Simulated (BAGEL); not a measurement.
# C2H7BO (SMILES BCCO) at 3 levels

We compute a comparison of 3 runs (B3LYP/6-31G*, PBE0/6-31G*, RI-MP2/6-31G*) of C2H7BO. 

The results are computed with BAGEL 1.2.2.

4 further runs of the same task are left out: 1 that didn't finish, 3 set aside as unsound or not needed.

## (1) Starting point

C2H7BO has 11 atoms, charge 0, and is taken as a singlet. SMILES: `BCCO`. The shape is that of a PBE0-D4/def2-TZVP optimisation. This is one conformer, not always the lowest.

Bond lengths: B1–C2 1.550 Å, C2–C3 1.515 Å, C3–O4 1.413 Å, B1–H5 1.199 Å, B1–H6 1.197 Å, C2–H7 1.107 Å, C2–H8 1.099 Å, C3–H9 1.099 Å, C3–H10 1.092 Å, O4–H11 0.961 Å. Some angles: B1–C2–C3 117.8°, C2–C3–O4 113.7°, B1–C2–H7 102.7°, B1–C2–H8 111.0°, C3–C2–H7 108.9°, C3–C2–H8 111.5°, C2–B1–H5 121.5°, C2–B1–H6 120.0°, C2–C3–H9 109.9°, C2–C3–H10 109.9°.

## (2) The energy at B3LYP/6-31G(d) (density fitting with qzvpp-jkfit, spherical functions) (run 1)

The input, dft.json:

```json
{ "bagel": [

{
  "title": "molecule",
  "basis": "6-31gs.json",
  "df_basis": "qzvpp-jkfit",
  "angstrom": true,
  "geometry": [
    { "atom": "B", "xyz": [      -0.067100,       1.412300,      -0.961500 ] },
    { "atom": "C", "xyz": [      -0.483700,       0.136000,      -0.186600 ] },
    { "atom": "C", "xyz": [       0.605900,      -0.653100,       0.511100 ] },
    { "atom": "O", "xyz": [       0.179500,      -1.915000,       0.983600 ] },
    { "atom": "H", "xyz": [       1.081700,       1.643200,      -1.217100 ] },
    { "atom": "H", "xyz": [      -0.904400,       2.167300,      -1.364600 ] },
    { "atom": "H", "xyz": [      -0.932400,      -0.494600,      -0.978100 ] },
    { "atom": "H", "xyz": [      -1.326500,       0.341600,       0.487500 ] },
    { "atom": "H", "xyz": [       1.033400,      -0.057000,       1.329800 ] },
    { "atom": "H", "xyz": [       1.419700,      -0.860500,      -0.187500 ] },
    { "atom": "H", "xyz": [      -0.540700,      -1.777200,       1.604000 ] }
  ]
},

{
  "title": "ks",
  "xc_func": "b3lyp"
},

{
  "title": "print",
  "file": "orbitals.molden",
  "orbitals": true
}

]}
```

The basis set 6-31G* is read from a file made from the Basis Set Exchange's data (not shown).

The run is started by

```sh
$ BAGEL_NUM_THREADS=1 BAGEL dft.json > dft.out
```

Output:

```text
* using 1 threads per process

  ===============================================================
  ===============================================================

  *** Geometry ***

  { "atom" : "B", "xyz" : [     -0.126801,      2.668860,     -1.816972 ] },
  { "atom" : "C", "xyz" : [     -0.914061,      0.257003,     -0.352623 ] },
  { "atom" : "C", "xyz" : [      1.144985,     -1.234180,      0.965839 ] },
  { "atom" : "O", "xyz" : [      0.339206,     -3.618826,      1.858735 ] },
  { "atom" : "H", "xyz" : [      2.044117,      3.105198,     -2.299986 ] },
  { "atom" : "H", "xyz" : [     -1.709068,      4.095603,     -2.578720 ] },
  { "atom" : "H", "xyz" : [     -1.761981,     -0.934659,     -1.848341 ] },
  { "atom" : "H", "xyz" : [     -2.506722,      0.645530,      0.921241 ] },
  { "atom" : "H", "xyz" : [      1.952843,     -0.107714,      2.512958 ] },
  { "atom" : "H", "xyz" : [      2.682844,     -1.626109,     -0.354324 ] },
  { "atom" : "H", "xyz" : [     -1.021775,     -3.358421,      3.031121 ] },

  Number of auxiliary basis functions:      428

  Since a DF basis is specified, we compute 2- and 3-index integrals:
    o Being stored without compression. Storage requirement is 0.017 GB

  Number of basis functions:       70
  Number of electrons      :       32

    * METHOD: MOLECULE                             0.20

  *** Kohn-Sham DFT ***

    * Removing 21082 points whose weight is below 1.00e-10
    * Grid points: 142884

  === Nuclear Repulsion ===
   114.4948925557

       - DIIS with orbital gradients will be used.

  === KS iteration (b3lyp / 6-31gs.json) ===
      0       -149.82731455          0.14914654           0.40
      1       -104.57602184          0.16527702           0.39
      2        -87.41237198          0.25095097           0.38
      3       -162.08471021          0.15645415           0.39
      4       -171.47541086          0.08877428           0.39
      5       -179.72435009          0.04620311           0.39
      6       -180.32206297          0.01996012           0.39
      7       -180.42374428          0.01071346           0.38
      8       -180.45092637          0.00462222           0.39
      9       -180.45840227          0.00142459           0.39
     10       -180.45905214          0.00052401           0.40
     11       -180.45914962          0.00005703           0.40
     12       -180.45915060          0.00001234           0.40
     13       -180.45915066          0.00000423           0.39
     14       -180.45915066          0.00000066           0.39
     15       -180.45915066          0.00000033           0.40
     16       -180.45915066          0.00000008           0.41
     17       -180.45915066          0.00000002           0.39
     18       -180.45915066          0.00000001           0.39
    * SCF iteration converged.

    * Permanent dipole moment:
           (    0.406223,    -0.345456,    -0.245217) a.u.

    * METHOD: KS                                   8.39

    * METHOD: PRINT                                0.01

  ===============================================================
```

Run time: 9 s. Hardware: 1 thread of Intel Xeon 6975P-C (Granite Rapids), shared host; peak memory 0.45 GiB.

## (3) A single-point energy at PBE0/6-31G(d) (density fitting with qzvpp-jkfit, spherical functions) (run 2)

The input, calc.json:

```json
{ "bagel" : [

{
  "title" : "molecule",
  "basis" : "6-31gs.json",
  "df_basis" : "qzvpp-jkfit",
  "angstrom" : true,
  "geometry" : [
    { "atom" : "B", "xyz" : [      -0.067100,       1.412300,      -0.961500 ] },
    { "atom" : "C", "xyz" : [      -0.483700,       0.136000,      -0.186600 ] },
    { "atom" : "C", "xyz" : [       0.605900,      -0.653100,       0.511100 ] },
    { "atom" : "O", "xyz" : [       0.179500,      -1.915000,       0.983600 ] },
    { "atom" : "H", "xyz" : [       1.081700,       1.643200,      -1.217100 ] },
    { "atom" : "H", "xyz" : [      -0.904400,       2.167300,      -1.364600 ] },
    { "atom" : "H", "xyz" : [      -0.932400,      -0.494600,      -0.978100 ] },
    { "atom" : "H", "xyz" : [      -1.326500,       0.341600,       0.487500 ] },
    { "atom" : "H", "xyz" : [       1.033400,      -0.057000,       1.329800 ] },
    { "atom" : "H", "xyz" : [       1.419700,      -0.860500,      -0.187500 ] },
    { "atom" : "H", "xyz" : [      -0.540700,      -1.777200,       1.604000 ] }
  ]
},

{
  "title" : "ks",
  "xc_func" : "pbe0"
},

{
  "title" : "print",
  "file" : "orbitals.molden",
  "orbitals" : true
}

]}
```

The basis set 6-31G* is read from a file made from the Basis Set Exchange's data (not shown).

The run is started by

```sh
$ BAGEL_NUM_THREADS=1 BAGEL calc.json > calc.out
```

Output:

```text
* using 1 threads per process

  ===============================================================
  ===============================================================

  *** Geometry ***

  { "atom" : "B", "xyz" : [     -0.126801,      2.668860,     -1.816972 ] },
  { "atom" : "C", "xyz" : [     -0.914061,      0.257003,     -0.352623 ] },
  { "atom" : "C", "xyz" : [      1.144985,     -1.234180,      0.965839 ] },
  { "atom" : "O", "xyz" : [      0.339206,     -3.618826,      1.858735 ] },
  { "atom" : "H", "xyz" : [      2.044117,      3.105198,     -2.299986 ] },
  { "atom" : "H", "xyz" : [     -1.709068,      4.095603,     -2.578720 ] },
  { "atom" : "H", "xyz" : [     -1.761981,     -0.934659,     -1.848341 ] },
  { "atom" : "H", "xyz" : [     -2.506722,      0.645530,      0.921241 ] },
  { "atom" : "H", "xyz" : [      1.952843,     -0.107714,      2.512958 ] },
  { "atom" : "H", "xyz" : [      2.682844,     -1.626109,     -0.354324 ] },
  { "atom" : "H", "xyz" : [     -1.021775,     -3.358421,      3.031121 ] },

  Number of auxiliary basis functions:      428

  Since a DF basis is specified, we compute 2- and 3-index integrals:
    o Being stored without compression. Storage requirement is 0.017 GB

  Number of basis functions:       70
  Number of electrons      :       32

    * METHOD: MOLECULE                             0.17

  *** Kohn-Sham DFT ***

    * Removing 21082 points whose weight is below 1.00e-10
    * Grid points: 142884

  === Nuclear Repulsion ===
   114.4948925557

       - DIIS with orbital gradients will be used.

  === KS iteration (pbe0 / 6-31gs.json) ===
      0       -149.62227969          0.14868580           0.39
      1       -104.66047042          0.16464518           0.39
      2        -88.49346948          0.24856981           0.39
      3       -162.54155839          0.15393014           0.37
      4       -171.54873348          0.08526319           0.39
      5       -179.55343115          0.04478303           0.39
      6       -180.11357325          0.01868044           0.43
      7       -180.20265739          0.00992210           0.38
      8       -180.22813412          0.00347427           0.39
      9       -180.23243934          0.00103149           0.37
     10       -180.23278599          0.00039741           0.39
     11       -180.23284135          0.00005158           0.38
     12       -180.23284212          0.00001064           0.38
     13       -180.23284216          0.00000284           0.39
     14       -180.23284216          0.00000037           0.37
     15       -180.23284216          0.00000013           0.37
     16       -180.23284216          0.00000007           0.36
     17       -180.23284216          0.00000003           0.36
     18       -180.23284216          0.00000001           0.37
    * SCF iteration converged.

    * Permanent dipole moment:
           (    0.413018,    -0.354011,    -0.246773) a.u.

    * METHOD: KS                                   8.05

    * METHOD: PRINT                                0.01

  ===============================================================
```

Wall time 8.4 s (1 thread of Intel Xeon 6975P-C (Granite Rapids), shared host); peak memory 0.45 GiB.

## (4) The energy at RI-MP2/6-31G(d) (density fitting with qzvpp-jkfit, spherical functions) (run 3)

Edit calc.json of step 3 so:

```diff
@@ -6,3 +6,3 @@
   "df_basis" : "qzvpp-jkfit",
-  "angstrom" : true,
+  "angstrom" : "true",
   "geometry" : [
@@ -23,4 +23,3 @@
 {
-  "title" : "ks",
-  "xc_func" : "pbe0"
+  "title" : "hf"
 },
@@ -28,5 +27,4 @@
 {
-  "title" : "print",
-  "file" : "orbitals.molden",
-  "orbitals" : true
+  "title" : "mp2",
+  "ncore" : 4
 }
```

The basis set 6-31G* is read from a file made from the Basis Set Exchange's data (not shown).

The run is started by

```sh
$ BAGEL_NUM_THREADS=1 BAGEL calc.json > calc.out
```

Output:

```text
* using 1 threads per process

  ===============================================================
  ===============================================================

  *** Geometry ***

  { "atom" : "B", "xyz" : [     -0.126801,      2.668860,     -1.816972 ] },
  { "atom" : "C", "xyz" : [     -0.914061,      0.257003,     -0.352623 ] },
  { "atom" : "C", "xyz" : [      1.144985,     -1.234180,      0.965839 ] },
  { "atom" : "O", "xyz" : [      0.339206,     -3.618826,      1.858735 ] },
  { "atom" : "H", "xyz" : [      2.044117,      3.105198,     -2.299986 ] },
  { "atom" : "H", "xyz" : [     -1.709068,      4.095603,     -2.578720 ] },
  { "atom" : "H", "xyz" : [     -1.761981,     -0.934659,     -1.848341 ] },
  { "atom" : "H", "xyz" : [     -2.506722,      0.645530,      0.921241 ] },
  { "atom" : "H", "xyz" : [      1.952843,     -0.107714,      2.512958 ] },
  { "atom" : "H", "xyz" : [      2.682844,     -1.626109,     -0.354324 ] },
  { "atom" : "H", "xyz" : [     -1.021775,     -3.358421,      3.031121 ] },

  Number of auxiliary basis functions:      428

  Since a DF basis is specified, we compute 2- and 3-index integrals:
    o Being stored without compression. Storage requirement is 0.017 GB

  Number of basis functions:       70
  Number of electrons      :       32

    * METHOD: MOLECULE                             0.18

  *** RHF ***

  === Nuclear Repulsion ===
   114.4948925557

      * DIIS with orbital gradients will be used.

  === RHF iteration (6-31gs.json) ===
      0       -179.15207299          0.02057107           0.04
      1       -179.27956539          0.01021087           0.03
      2       -179.31624688          0.00222237           0.03
      3       -179.31829026          0.00048951           0.04
      4       -179.31838946          0.00011377           0.04
      5       -179.31839681          0.00002635           0.03
      6       -179.31839732          0.00000825           0.03
      7       -179.31839736          0.00000181           0.03
      8       -179.31839736          0.00000069           0.03
      9       -179.31839736          0.00000026           0.04
     10       -179.31839736          0.00000009           0.03
     11       -179.31839736          0.00000004           0.03
     12       -179.31839736          0.00000001           0.03
    * SCF iteration converged.

    * Permanent dipole moment:
           (    0.391089,    -0.509661,    -0.214505) a.u.

    * METHOD: HF                                   0.56

  *** RHF ***

  === Nuclear Repulsion ===
   114.4948925557

      * DIIS with orbital gradients will be used.

  === RHF iteration (6-31gs.json) ===
      0       -179.31839736          0.00000000           0.03
    * SCF iteration converged.

    * Permanent dipole moment:
           (    0.391089,    -0.509661,    -0.214505) a.u.

  === DF-MP2 calculation ===

    * freezing 4 orbitals
    * 3-index integral transformation done
    * assembly done

      MP2 correlation energy:   -0.5062894144      0.03

      MP2 total energy:       -179.8246867787

    * METHOD: MP2                                  0.11

  ===============================================================
```

Wall time 1 s (1 thread of Intel Xeon 6975P-C (Granite Rapids), shared host); peak memory 0.09 GiB.

## (5) The series

| run | level | frozen core orbitals | energy (Eh) | dipole moment (D) | HOMO energy (eV) | LUMO energy (eV) | wall time |
| --- | --- | --- | --- | --- | --- | --- | --- |
| 1 | B3LYP/6-31G* (density fitting with qzvpp-jkfit, spherical functions) | – | -180.459151 | 1.49 | -7.13 | -1.25 | 9 s |
| 2 | PBE0/6-31G* (density fitting with qzvpp-jkfit, spherical functions) | – | -180.232842 | 1.52 | -7.44 | -1.05 | 8.4 s |
| 3 | RI-MP2/6-31G* (density fitting with qzvpp-jkfit, spherical functions) | 4 | -179.824687 | – | – | – | 1 s |

## (6) What came out

| quantity | value |
| --- | --- |
| run 3: total energy | -179.82469 Eh |
| run 3: correlation energy (4 core orbitals frozen) | -506.3 mEh |

What this shows: Totals of different functionals can't be ranked against each other. All runs together took 18 s, the longest 9 s.
